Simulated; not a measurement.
# EuFe2P2: the cost of one run

Method: DFT PBE+U (U_eff = 6 eV on Eu 4f), scalar-relativistic, plane waves, PAW.

## Step 1: The starting structure

It takes space group I4/mmm (No. 139, tetragonal). The conventional cell has a = 3.818 Å, b = 3.818 Å, c = 11.240 Å, α = 90.00°, β = 90.00°, γ = 90.00°. Around Eu (site symmetry 4/mmm) lie 8 P at 3.16 Å and 8 Fe at 3.40 Å. Around Fe (site symmetry -4m2) lie 4 P at 2.24 Å. P (site symmetry 4mm) is surrounded by 4 Fe at 2.24 Å and 4 Eu at 3.16 Å.

As a file:

```
Eu Fe P
1.0
    -1.90890    1.90890    5.62005
     1.90890   -1.90890    5.62005
     1.90890    1.90890   -5.62005
Eu Fe P
1 2 2
Cartesian
  0.0000 0.0000 0.0000
  0.0000 1.9089 2.8100
  1.9089 0.0000 2.8100
  0.0000 0.0000 7.2561
  0.0000 0.0000 3.9840
```

Starting moments: Eu 7.00; Fe 2.50 μB.

## Step 2: First run, at the start cell

The input, input.yaml:

```yaml
crystal:
  lattice:
    - [-1.9089, 1.9089, 5.62005]
    - [1.9089, -1.9089, 5.62005]
    - [1.9089, 1.9089, -5.62005]
  atoms:
    - { symbol: Eu, position: [0.0, 0.0, 0.0], spin: 7.0 }
    - { symbol: Fe, position: [0.75, 0.25, 0.5], spin: 2.5 }
    - { symbol: Fe, position: [0.25, 0.75, 0.5], spin: 2.5 }
    - { symbol: P, position: [0.64555588, 0.64555588, 0.0] }
    - { symbol: P, position: [0.35444412, 0.35444412, 0.0] }
basis:
  ecutwfc: 420
  ecutrho_ratio: 4
kpoints:
  mp_grid: { grid: [5, 5, 5] }
hamiltonian:
  xc: pbe
  hubbard: { sites: [{ species: Eu, l: f, u_eff: 6.0 }] }
scf:
  occupations: { method: gaussian, width: 0.05 }
output:
  forces: true
  stress: true
  eigenvalues: true
  populations: true
  hubbard: { sites: [{ species: Eu, l: f }] }
magnetization:
  spin_polarized: true
```

Launch:

```console
> dft run input.yaml --threads 2 --pin off --max-ram 5120MiB --backend cpu --events-out ev --progress --plain --runs-dir out
```

What time and memory should one allow on 2 threads of Arm Neoverse V1, shared host?

About 16 s, with a peak of 0.48 GiB.
